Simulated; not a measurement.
# CdPtF3: one candidate of a structure search, part 2 of 2

Where does this trial cell of CdPtF3 go when cell and atoms are let free?

DFT PBE, scalar-relativistic, plane waves, PAW. Earlier steps stand in the parts before.

### Step 5. Full relaxation

The end of the coarse run is made exact in the group found at a tolerance of 0.06 Å and reduced to its primitive cell. The moments had died out, so spin is switched off.

File input.yaml:

```yaml
crystal:
  lattice:
    - [4.5257867322, 0.0, 0.0]
    - [0.0, 4.5257867322, 0.0]
    - [0.0, 0.0, 4.2931525192]
  atoms:
    - { symbol: Cd, position: [0.0, 0.0, 0.9289512219] }
    - { symbol: Pt, position: [0.5, 0.5, 0.7459069215] }
    - { symbol: F, position: [0.5, 0.0, 0.8005059285] }
    - { symbol: F, position: [0.0, 0.5, 0.8005059285] }
    - { symbol: F, position: [0.0, 0.0, 0.4141299797] }
basis:
  ecutwfc: 420
kpoints:
  mp_grid: { grid: [8, 8, 10] }
hamiltonian:
  xc: pbe
scf:
  occupations: { method: gaussian, width: 0.1 }
output:
  forces: true
  stress: true
  eigenvalues: true
relax:
  adjacent_minimum: "off"
  f_tol: 0.01
  max_steps: 80
  cell: { stress_tol: 0.05 }
```

On the command line:

```sh
$ dft run input.yaml --threads 1 --pin off --max-ram 2560MiB --backend cpu --events-out ev --progress --plain --runs-dir out
```

What it wrote:

```text
Warning: RAYON_NUM_THREADS=1 ignored (pool sized by the plan → 1); use --threads N
Engine: dft, x86_64-unknown-linux-gnu
Pseudopotentials: kind: paw
Pseudopotential: Cd, paw, valence charge 20, recommended cutoff 420 eV (normal), Cd.paw
Pseudopotential: Pt, paw, valence charge 18, recommended cutoff 420 eV (normal), Pt.paw
Pseudopotential: F, paw, valence charge 7, recommended cutoff 420 eV (normal), F.paw
Functional definition: PBE
  parameter kappa = 0.804
  parameter beta = 0.06672455060314922
  exchange = pbe_x(kappa = kappa, mu = beta*pi^2/3)
  correlation = pbe_c(beta = beta)
Crystal: 5 atoms, lattice volume = 87.936 Å³
Basis set: ecut = 420 eV, 1727 PW (Γ), exchange–correlation on 64×64×60 points (8 copies of the dense FFT grid, shifted against one another)
Bands: 36, of which v1, the nominal top of the filled ones, is band 30 counted from 1 (29 counted from 0)
Symmetry: 8 space group operations
Space group: P4mm (ITA 99), of the structure as read, at distance tolerance 4.4e-5 Å
k-points: 90 of 640 (time reversal used)
Non-local potential: Cd, projectors of the file, l = 0: 3, l = 1: 2, l = 2: 2, l = 3: 1
Non-local potential: Pt, projectors of the file, l = 0: 3, l = 1: 2, l = 2: 2, l = 3: 1
Non-local potential: F, projectors of the file, l = 0: 2, l = 1: 2, l = 2: 1
PAW form: soft (Blöchl's): semilocal exchange-correlation on the pseudo side does not see the compensation charge
PAW one-centre angular grid: Cd, 590 points (default); XC on 64 Gauss nodes
PAW one-centre angular grid: Pt, 590 points (default); XC on 64 Gauss nodes
PAW one-centre angular grid: F, 110 points (default); XC on 64 Gauss nodes
Initial density: superposition of atomic densities (neutral atoms: chi_scale 0, normalization atom), corrected by the library's trained network
Initial wavefunctions: pseudopotential atomic-orbital guess
Functional: x = pbe(κ = 0.804, μ = 0.2195149727645171), c = pbe(β = 0.06672455060314922)
SCF iter   1: F=—  HF=-23199.261957 eV  |F-HF|=—  |Δ(HF+E_count)|=         —  Δρ=7.41e-3  dr2=8.32e-2  ethr=1.77e-3  ⟨swp⟩=5.8  Hψ=12344  notcnv=0  defer=1
preconditioner: auto → LDOS  [metal: Δε(μ)=0.010 eV  Ē_g=13.011 eV  σ=0.100 eV  W_gap=0.06  n_scr=26 (ndim 8)  ℏωp=26.0 eV  f_vac=0.230  D(μ)=2.55/eV (n_scr^D=18)  β→1.0]
SCF iter   2: F=—  HF=-23199.246722 eV  |F-HF|=—  |Δ(HF+E_count)|=   1.52e-2  Δρ=6.14e-3  dr2=1.94e-2  ethr=1.41e-4  ⟨swp⟩=2.2  Hψ=5811  notcnv=0  defer=129
SCF iter   3: F=—  HF=-23199.244326 eV  |F-HF|=—  |Δ(HF+E_count)|=   2.40e-3  Δρ=2.55e-3  dr2=6.23e-3  ethr=3.28e-5  ⟨swp⟩=2.0  Hψ=5518  notcnv=0  defer=129
SCF iter   4: F=—  HF=-23199.243484 eV  |F-HF|=—  |Δ(HF+E_count)|=   8.42e-4  Δρ=1.04e-3  dr2=1.46e-3  ethr=1.06e-5  ⟨swp⟩=2.0  Hψ=4267  notcnv=0  defer=129
SCF iter   5: F=—  HF=-23199.243235 eV  |F-HF|=—  |Δ(HF+E_count)|=   2.48e-4  Δρ=3.98e-4  dr2=1.13e-4  ethr=2.48e-6  ⟨swp⟩=2.0  Hψ=3723  notcnv=0  defer=129
SCF iter   6: F=—  HF=-23199.243192 eV  |F-HF|=—  |Δ(HF+E_count)|=   4.34e-5  Δρ=5.50e-5  dr2=1.86e-6  ethr=1.91e-7  ⟨swp⟩=2.0  Hψ=5022  notcnv=0  defer=128
SCF iter   7: F=—  HF=-23199.243548 eV  |F-HF|=—  |Δ(HF+E_count)|=   3.57e-4  Δρ=1.94e-5  dr2=1.30e-7  ethr=3.15e-9  ⟨swp⟩=2.0  Hψ=5453  notcnv=0  defer=128
SCF iter   8: F=-23199.243549 eV  HF=-23199.243549 eV  |F-HF|=1.83e-9  |Δ(HF+E_count)|=   2.08e-7  Δρ=5.01e-6  dr2=1.43e-8  ethr=1.69e-10  ⟨swp⟩=8.9  Hψ=13040  notcnv=0
SCF 1 converged in 8 iterations: F = -23199.243549 eV  dr2 = 1.43e-8
relax step   1: F+E_penalty+E_count = -23199.24354866 eV  Δ(F+E_penalty+E_count) = +0.000e0 eV  max|allowed force component| = 9.142e-2 eV/Å  Δτ_max = 0.0000 Å  P = +0.470 GPa  Ω = 87.936 Å³  (8 SCF iters, dr2 threshold 1.00e-7 eV, accepted)
Crystal: 5 atoms, lattice volume = 88.714 Å³
Basis set: ecut = 420 eV, 1743 PW (Γ), exchange–correlation on 64×64×60 points (8 copies of the dense FFT grid, shifted against one another)
Initial density: handed on by an earlier stage of this run
Initial wavefunctions: those handed on with the density
iter 1 solved again at ethr=3.79e-5 eV; its pass at ethr=3.10e-3 eV (dr2=2.23e-2 eV) is discarded
SCF iter   1: F=—  HF=-23199.256649 eV  |F-HF|=—  |Δ(HF+E_count)|=         —  Δρ=7.72e-3  dr2=2.23e-2  ethr=3.79e-5  ⟨swp⟩=1.0  Hψ=14303  notcnv=0
preconditioner: auto → LDOS  [metal: Δε(μ)=0.009 eV  Ē_g=13.019 eV  σ=0.100 eV  W_gap=0.05  n_scr=26 (ndim 8)  ℏωp=25.9 eV  f_vac=0.237  D(μ)=2.65/eV (n_scr^D=18)  β→1.0]
SCF iter   2: F=—  HF=-23199.254077 eV  |F-HF|=—  |Δ(HF+E_count)|=   2.57e-3  Δρ=3.68e-3  dr2=1.20e-2  ethr=3.77e-5  ⟨swp⟩=2.0  Hψ=6386  notcnv=0
SCF iter   3: F=—  HF=-23199.249610 eV  |F-HF|=—  |Δ(HF+E_count)|=   4.47e-3  Δρ=8.08e-4  dr2=4.31e-4  ethr=2.03e-5  ⟨swp⟩=2.1  Hψ=5496  notcnv=0
SCF iter   4: F=—  HF=-23199.250087 eV  |F-HF|=—  |Δ(HF+E_count)|=   4.78e-4  Δρ=3.58e-4  dr2=9.43e-5  ethr=7.31e-7  ⟨swp⟩=2.0  Hψ=4987  notcnv=0
SCF iter   5: F=—  HF=-23199.250074 eV  |F-HF|=—  |Δ(HF+E_count)|=   1.28e-5  Δρ=1.58e-4  dr2=1.96e-5  ethr=1.60e-7  ⟨swp⟩=2.0  Hψ=4599  notcnv=0
SCF iter   6: F=—  HF=-23199.250074 eV  |F-HF|=—  |Δ(HF+E_count)|=   8.45e-7  Δρ=4.63e-5  dr2=1.92e-6  ethr=3.31e-8  ⟨swp⟩=2.8  Hψ=4976  notcnv=0
SCF iter   7: F=-23199.250074 eV  HF=-23199.250074 eV  |F-HF|=7.17e-8  |Δ(HF+E_count)|=   1.91e-7  Δρ=1.26e-5  dr2=1.12e-7  ethr=8.47e-10  ⟨swp⟩=5.1  Hψ=12076  notcnv=0
SCF 2 converged in 7 iterations: F = -23199.250074 eV  dr2 = 1.12e-7
relax step   2: F+E_penalty+E_count = -23199.25007377 eV  Δ(F+E_penalty+E_count) = -6.525e-3 eV  max|allowed force component| = 1.092e-1 eV/Å  Δτ_max = 0.0429 Å  P = -0.051 GPa  Ω = 88.714 Å³  energy of the carried Pulay correction = -2.162e-3 eV  (7 SCF iters, dr2 threshold 5.00e-7 eV, accepted)
Crystal: 5 atoms, lattice volume = 88.990 Å³
iter 1 solved again at ethr=1.42e-4 eV; its pass at ethr=3.10e-3 eV (dr2=8.40e-2 eV) is discarded
SCF iter   1: F=—  HF=-23199.284476 eV  |F-HF|=—  |Δ(HF+E_count)|=         —  Δρ=1.37e-2  dr2=8.42e-2  ethr=1.42e-4  ⟨swp⟩=1.1  Hψ=14539  notcnv=0
preconditioner: auto → LDOS  [metal: Δε(μ)=0.019 eV  Ē_g=13.025 eV  σ=0.100 eV  W_gap=0.11  n_scr=26 (ndim 8)  ℏωp=25.8 eV  f_vac=0.239  D(μ)=2.52/eV (n_scr^D=18)  β→1.0]
SCF iter   2: F=—  HF=-23199.281112 eV  |F-HF|=—  |Δ(HF+E_count)|=   3.36e-3  Δρ=7.98e-3  dr2=6.50e-2  ethr=1.42e-4  ⟨swp⟩=2.2  Hψ=6327  notcnv=0
SCF iter   3: F=—  HF=-23199.255232 eV  |F-HF|=—  |Δ(HF+E_count)|=   2.59e-2  Δρ=1.11e-3  dr2=4.19e-4  ethr=1.10e-4  ⟨swp⟩=2.2  Hψ=5502  notcnv=0
SCF iter   4: F=—  HF=-23199.255249 eV  |F-HF|=—  |Δ(HF+E_count)|=   1.62e-5  Δρ=4.16e-4  dr2=9.84e-5  ethr=7.10e-7  ⟨swp⟩=2.0  Hψ=5722  notcnv=0
SCF iter   5: F=—  HF=-23199.255233 eV  |F-HF|=—  |Δ(HF+E_count)|=   1.60e-5  Δρ=1.58e-4  dr2=1.79e-5  ethr=1.67e-7  ⟨swp⟩=2.0  Hψ=4890  notcnv=0
SCF iter   6: F=—  HF=-23199.255231 eV  |F-HF|=—  |Δ(HF+E_count)|=   1.60e-6  Δρ=4.42e-5  dr2=2.07e-6  ethr=3.04e-8  ⟨swp⟩=2.0  Hψ=4590  notcnv=0
SCF iter   7: F=-23199.255231 eV  HF=-23199.255231 eV  |F-HF|=2.36e-7  |Δ(HF+E_count)|=   1.80e-7  Δρ=2.48e-5  dr2=3.52e-7  ethr=8.47e-10  ⟨swp⟩=5.0  Hψ=12458  notcnv=0
SCF 3 converged in 7 iterations: F = -23199.255231 eV  dr2 = 3.52e-7
relax step   3: F+E_penalty+E_count = -23199.25523096 eV  Δ(F+E_penalty+E_count) = -5.157e-3 eV  max|allowed force component| = 8.630e-2 eV/Å  Δτ_max = 0.0579 Å  P = +0.053 GPa  Ω = 88.990 Å³  energy of the carried Pulay correction = -2.922e-3 eV  (7 SCF iters, dr2 threshold 5.00e-7 eV, accepted)
[... 10 lines left out ...]
relax step   4: F+E_penalty+E_count = -23199.25469838 eV  Δ(F+E_penalty+E_count) = +5.326e-4 eV  max|allowed force component| = 6.146e-2 eV/Å  Δτ_max = 0.0224 Å  P = -0.110 GPa  Ω = 89.343 Å³  energy of the carried Pulay correction = -3.891e-3 eV  (6 SCF iters, dr2 threshold 4.65e-7 eV, accepted)
[... 9 lines left out ...]
relax step   5: F+E_penalty+E_count = -23199.25503836 eV  Δ(F+E_penalty+E_count) = -3.400e-4 eV  max|allowed force component| = 1.320e-2 eV/Å  Δτ_max = 0.0084 Å  P = +0.009 GPa  Ω = 89.273 Å³  energy of the carried Pulay correction = -3.700e-3 eV  (5 SCF iters, dr2 threshold 2.36e-7 eV, accepted)
[... 10 lines left out ...]
relax step   6: F+E_penalty+E_count = -23199.25511550 eV  Δ(F+E_penalty+E_count) = -7.714e-5 eV  max|allowed force component| = 1.814e-4 eV/Å  Δτ_max = 0.0029 Å  P = -0.002 GPa  Ω = 89.253 Å³  energy of the carried Pulay correction = -3.645e-3 eV  (6 SCF iters, dr2 threshold 1.09e-8 eV, accepted)
[... 11 lines left out ...]
relax step   7: F+E_penalty+E_count = -23199.25973581 eV  Δ(F+E_penalty+E_count) = -4.620e-3 eV  max|allowed force component| = 2.939e-4 eV/Å  Δτ_max = 0.0000 Å  P = +0.092 GPa  Ω = 89.253 Å³  stress off target by 1.47e-1 GPa  SCF on the basis re-selected at this cell (its energy is not comparable with the rows above)  (7 SCF iters)
[... 11 lines left out ...]
relax step   8: F+E_penalty+E_count = -23199.25945655 eV  Δ(F+E_penalty+E_count) = +2.793e-4 eV  max|allowed force component| = 1.458e-3 eV/Å  Δτ_max = 0.0066 Å  P = +0.017 GPa  Ω = 89.396 Å³  energy of the carried Pulay correction = -3.867e-4 eV  (6 SCF iters, dr2 threshold 5.38e-8 eV, accepted)
iter 1 solved again at ethr=2.04e-7 eV; its pass at ethr=3.10e-3 eV (dr2=1.20e-4 eV) is discarded
SCF iter   1: F=—  HF=-23199.259902 eV  |F-HF|=—  |Δ(HF+E_count)|=         —  Δρ=4.83e-5  dr2=2.35e-7  ethr=2.04e-7  ⟨swp⟩=3.0  Hψ=19951  notcnv=0
preconditioner: auto → LDOS  [metal: Δε(μ)=0.030 eV  Ē_g=12.993 eV  σ=0.100 eV  W_gap=0.17  n_scr=26 (ndim 8)  ℏωp=25.8 eV  f_vac=0.240  D(μ)=2.48/eV (n_scr^D=18)  β→1.0]
SCF iter   2: F=—  HF=-23199.259856 eV  |F-HF|=—  |Δ(HF+E_count)|=   4.59e-5  Δρ=3.48e-5  dr2=5.77e-7  ethr=3.98e-10  ⟨swp⟩=3.0  Hψ=6882  notcnv=0
SCF iter   3: F=—  HF=-23199.259856 eV  |F-HF|=—  |Δ(HF+E_count)|=   8.72e-8  Δρ=8.42e-6  dr2=1.62e-8  ethr=3.98e-10  ⟨swp⟩=2.0  Hψ=4910  notcnv=0
SCF iter   4: F=—  HF=-23199.259856 eV  |F-HF|=—  |Δ(HF+E_count)|=   2.47e-8  Δρ=4.30e-6  dr2=9.05e-9  ethr=2.74e-11  ⟨swp⟩=2.0  Hψ=4783  notcnv=0
SCF iter   5: F=—  HF=-23199.259856 eV  |F-HF|=—  |Δ(HF+E_count)|=   2.31e-9  Δρ=2.52e-6  dr2=2.93e-9  ethr=1.53e-11  ⟨swp⟩=2.0  Hψ=4844  notcnv=0
SCF iter   6: F=—  HF=-23199.259856 eV  |F-HF|=—  |Δ(HF+E_count)|=   1.65e-9  Δρ=4.11e-7  dr2=6.92e-11  ethr=4.97e-12  ⟨swp⟩=2.0  Hψ=4798  notcnv=0
SCF iter   7: F=-23199.259856 eV  HF=-23199.259856 eV  |F-HF|=2.91e-11  |Δ(HF+E_count)|=  8.66e-10  Δρ=9.95e-8  dr2=8.87e-12  ethr=1.00e-12  ⟨swp⟩=4.0  Hψ=10409  notcnv=0
SCF 9 converged in 7 iterations: F = -23199.259856 eV  dr2 = 8.87e-12
relax step   9: F+E_penalty+E_count = -23199.25985637 eV  Δ(F+E_penalty+E_count) = -3.998e-4 eV  max|allowed force component| = 1.454e-3 eV/Å  Δτ_max = 0.0000 Å  P = +0.020 GPa  Ω = 89.396 Å³  stress off target by 3.42e-2 GPa  SCF on the basis re-selected at this cell (its energy is not comparable with the rows above)  (7 SCF iters)
basis re-selected at this cell: Δ(F+E_penalty+E_count) = -3.998e-4 eV, ΔP = +0.003 GPa vs the last step (what re-selecting the basis moved, of the pressure what is left beyond the Pulay correction that the steps carried, after the strain that the cell walked since its last selection, with what the two solves' SCF thresholds leave and, on support functions, any second-order correction that the steps lacked; it is no measure of the basis error at this ecutwfc). This SCF's stress stands 3.42e-2 GPa from its target on what of the cell is left free (relax.cell.stress_tol is 5.00e-2 GPa) and its largest allowed force component is 1.45e-3 eV/Å (relax.f_tol is 1.00e-2 eV/Å): within both
SCF converged after 7 iterations
Free energy (F): -23199.259856 eV
Harris-Foulkes:  -23199.259856 eV  (|F-HF|=2.91e-11)
Internal energy: -23199.247458 eV  (E = F + TS)
E sigma→0 (E₀):  -23199.253657 eV
Entropy (-TS):   -0.012398 eV (-2.480 meV/atom)
Fermi energy:    6.447651 eV
--- Per-component energies (eV) ---
  E_band       = -998.739941
  E_kinetic    = 1758.419677
  E_local      = -8560.662310  (includes V_loc(G=0)·N_el)
  E_nonlocal   = 461.714143
  E_hartree    = 3597.985028
  E_xc         = -671.665593
  E_vxc        = -822.646311  (∫ρ·V_xc dr)
  E_paw        = -14142.272980  (= ΣΔE_a)
  E_vpaw       = -1031.541768  (= ΣTr[D̂ρ^β])
  E_aug_tail   = 0.006410  (compensation charges beyond the density's cutoff)
  E_ewald      = -5642.771833
  E_smearing   = -0.012398  (= −TS)
  E_closure    = -0.000000  (closes the sum)
  Σ components = -23199.259856   (vs F -23199.259856, Δ=0.00e0)
--- Forces (eV/Å), atoms counted from 1 ---
  atom   1  Cd    -0.00000000    -0.00000000     0.00042645
  atom   2  Pt     0.00000000     0.00000000    -0.00086498
  atom   3  F      0.00000000     0.00000000     0.00094953
  atom   4  F     -0.00000000     0.00000000     0.00094953
  atom   5  F     -0.00000000    -0.00000000    -0.00145285
  max |Σ_I F_I| component: 7.67e-6 eV/Å
--- Stress (GPa, compression-positive) ---
        0.034173       0.000000       0.000000
        0.000000       0.034173       0.000000
        0.000000       0.000000      -0.008290
  P = ⅓ Tr σ = 0.0200 GPa (0.200 kbar)
--- Band table (eV; the first three rows and the last of 90) ---
  k-point 0: bands = ["-94.8199", "-90.0921", "-55.9634", "-55.9634", "-55.8523", "-44.6123", "-44.6123", "-43.9546", "-17.2579", "-17.0961", "-15.7930", "-0.9737", "-0.9663", "-0.9663", "-0.7416", "-0.4371", "0.5383", "0.5383", "1.2622", "1.3436", "1.3436", "2.2055", "2.3556", "3.3442", "3.3442", "5.1130", "5.3940", "5.6608", "5.7034", "5.7034", "5.9573", "10.3921", "14.4133", "14.4133", "15.5569", "15.7191"]
  k-point 1: bands = ["-94.8199", "-90.0921", "-55.9634", "-55.9634", "-55.8524", "-44.6123", "-44.6123", "-43.9547", "-17.2565", "-17.0958", "-15.7813", "-0.9888", "-0.9888", "-0.9733", "-0.7420", "-0.6837", "0.5484", "0.5484", "1.3503", "1.3503", "1.3684", "2.1976", "2.3984", "3.3661", "3.3661", "5.1141", "5.5027", "5.6619", "5.6919", "5.6919", "6.0449", "10.4945", "14.3495", "14.4609", "14.4609", "16.9097"]
  k-point 2: bands = ["-94.8199", "-90.0921", "-55.9634", "-55.9634", "-55.8525", "-44.6123", "-44.6123", "-43.9549", "-17.2530", "-17.0951", "-15.7506", "-1.1872", "-1.0452", "-1.0452", "-0.9722", "-0.7432", "0.5731", "0.5731", "1.3669", "1.3669", "1.4910", "2.1773", "2.5315", "3.4239", "3.4239", "5.1171", "5.6623", "5.6623", "5.6649", "5.7297", "6.3443", "10.7736", "13.1435", "14.5893", "14.5893", "17.5815"]
  k-point 89: bands = ["-94.8199", "-90.0921", "-55.9635", "-55.9635", "-55.8528", "-44.6131", "-44.6131", "-43.9553", "-17.0653", "-17.0653", "-15.6712", "-2.1678", "-1.7989", "-1.7202", "-1.1086", "-1.1086", "-0.8937", "-0.0236", "0.3383", "1.7470", "1.7470", "2.9944", "3.6508", "3.6508", "4.2086", "5.8378", "5.9875", "5.9875", "6.4054", "7.8094", "10.7355", "11.2696", "12.1603", "12.2763", "12.2763", "15.0781"]
--- Relaxed structure (7 steps of the walk, 7 accepted, 2 SCFs on fresh bases) ---
  F+E_penalty+E_count = -23199.25985637 eV   max|allowed force component| = 1.454e-3 eV/Å   (the final SCF, on the basis selected at the relaxed cell)
  cell:  # Å, volume = 89.3964 Å³
    - [4.592076395456576, 0.0, -3.841809381875594e-32]
    - [0.0, 4.592076395456576, 0.0]
    - [-3.644332930833413e-32, 0.0, 4.239376744733418]
  atoms:
    - { symbol: Cd, position: [1.072708101352563e-33, 0.0, 0.9040701216356247] }
    - { symbol: Pt, position: [0.5000000000000001, 0.5000000000000001, 0.774518442775046] }
    - { symbol: F, position: [0.5000000000000001, 0.0, 0.8081021572279167] }
    - { symbol: F, position: [-4.167025147943053e-34, 0.5000000000000001, 0.8081021572279167] }
    - { symbol: F, position: [-2.8903874769600154e-34, 0.0, 0.39520710123349617] }
```

Run time: 2.5 min. Hardware: 1 thread of Intel Xeon 6975P-C (Granite Rapids), shared host; peak memory 0.57 GiB.

The steps of the relaxation:

```
step  energy from step 1 (eV/cell)  largest force component (eV/Å)  pressure (GPa)  volume (Å³)
   1                        0.0000                          0.0914            0.47        87.94
   2                       -0.0065                          0.1092           -0.05        88.71
   3                       -0.0117                          0.0863            0.05        88.99
   4                       -0.0111                          0.0615           -0.11        89.34
   5                       -0.0115                          0.0132            0.01        89.27
   6                       -0.0116                          0.0002            0.00        89.25
   7                       -0.0162                          0.0003            0.09        89.25
   8                       -0.0159                          0.0015            0.02        89.40
   9                       -0.0163                          0.0015            0.02        89.40
```

Step 1 is the start. Steps 7, 9 each repeat the geometry before them on a plane-wave basis chosen anew, so the energy can jump there without any move.

|  | before | after | change |
| --- | --- | --- | --- |
| a (Å) | 4.526 | 4.592 | +1.5 % |
| b (Å) | 4.526 | 4.592 | +1.5 % |
| c (Å) | 4.293 | 4.239 | -1.3 % |
| volume (Å³/atom) | 17.59 | 17.88 | +1.7 % |
| shortest distance (Å) | 2.083 | 2.082 | 0.0 % |
| space group (0.01 Å) | P4mm | P4mm | same |

The run keeps the 8 symmetry operations of the start, so it could not have lowered the symmetry.

### Step 6. Changing settings: ecutwfc 800 eV, scf.algorithm density_mixing

File input.yaml:

```yaml
crystal:
  lattice:
    - [4.5920763955, 0.0, 0.0]
    - [0.0, 4.5920763955, 0.0]
    - [0.0, 0.0, 4.2393767447]
  atoms:
    - { symbol: Cd, position: [0.0, 0.0, 0.9040701216] }
    - { symbol: Pt, position: [0.5, 0.5, 0.7745184428] }
    - { symbol: F, position: [0.5, 0.0, 0.8081021572] }
    - { symbol: F, position: [0.0, 0.5, 0.8081021572] }
    - { symbol: F, position: [0.0, 0.0, 0.3952071012] }
basis:
  ecutwfc: "800 eV"
kpoints:
  mp_grid: { grid: [8, 8, 10] }
hamiltonian:
  xc: pbe
scf:
  occupations: { method: gaussian, width: 0.1 }
  algorithm: density_mixing
output:
  forces: true
  eigenvalues: true
  stress: true
```

On the command line:

```sh
$ dft run input.yaml --threads 1 --pin off --max-ram 2560MiB --backend cpu --events-out ev --progress --plain --runs-dir out
```

What it wrote, shortened:

```text
Warning: RAYON_NUM_THREADS=1 ignored (pool sized by the plan → 1); use --threads N
[...]
Pseudopotentials: kind: paw
Pseudopotential: Cd, paw, valence charge 20, recommended cutoff 420 eV (normal), Cd.paw
Pseudopotential: Pt, paw, valence charge 18, recommended cutoff 420 eV (normal), Pt.paw
Pseudopotential: F, paw, valence charge 7, recommended cutoff 420 eV (normal), F.paw
Functional definition: PBE
[...]
Crystal: 5 atoms, lattice volume = 89.396 Å³
[...]
  atom   2  Pt    -0.00000000     0.00000000    -0.00014446
  atom   3  F      0.00000000     0.00000000     0.00112343
  atom   4  F     -0.00000000     0.00000000     0.00112343
  atom   5  F      0.00000000     0.00000000    -0.00319500
[...]
--- Stress (GPa, compression-positive) ---
        0.022259       0.000000      -0.000000
        0.000000       0.022259       0.000000
       -0.000000       0.000000      -0.007261
  P = ⅓ Tr σ = 0.0124 GPa (0.124 kbar)
--- Band table (eV; the first three rows and the last of 90) ---
[...]
```

Wall time 41 s (1 thread of Intel Xeon 6975P-C (Granite Rapids), shared host); peak memory 0.84 GiB.

```csv
run,ending,energy change,pressure (GPa),gap (eV),force (eV/Å),cycles,time
step 5,converged,0,0.0,0.00,0.00,-,2.5 min
variant,converged,-5.0 meV/atom,0.0,0.00,0.00,8,41 s
```

Changing the cutoff and solver moves the energy by -5.0 meV/atom. More plane waves (800 against 420 eV) lower the energy, so the reference carries about that much basis error.

### Step 7. Results

The summary covers parts 1 to 2. Changes of volume or cell count from the first structure of part 1.

| quantity | value |
| --- | --- |
| symmetry at the end (tolerance 0.05 Å) | space group P4mm (No. 99) |
| conventional cell | a = 4.592 Å, b = 4.592 Å, c = 4.239 Å, α = 90.00°, β = 90.00°, γ = 90.00° |
| volume | 17.88 Å³/atom |
| energy over the elements (uncorrected; H, N, O, F and Cl as molecules) | -1.00 eV/atom |
| gap on the mesh | none (metal) |

The space group P4mm (No. 99) is kept, and the volume per atom grows by 27.6 % from the first guess. A negative formation energy is needed for stability but isn't enough; other structures and compounds were not set against it here. No finished test with a distortion of lower symmetry is shown, so the end may be a saddle point. The runs treat Pt without spin-orbit coupling. Some metallic runs here have no spin polarisation while others do, so their energies compare only roughly. Other magnetic orders were not searched.
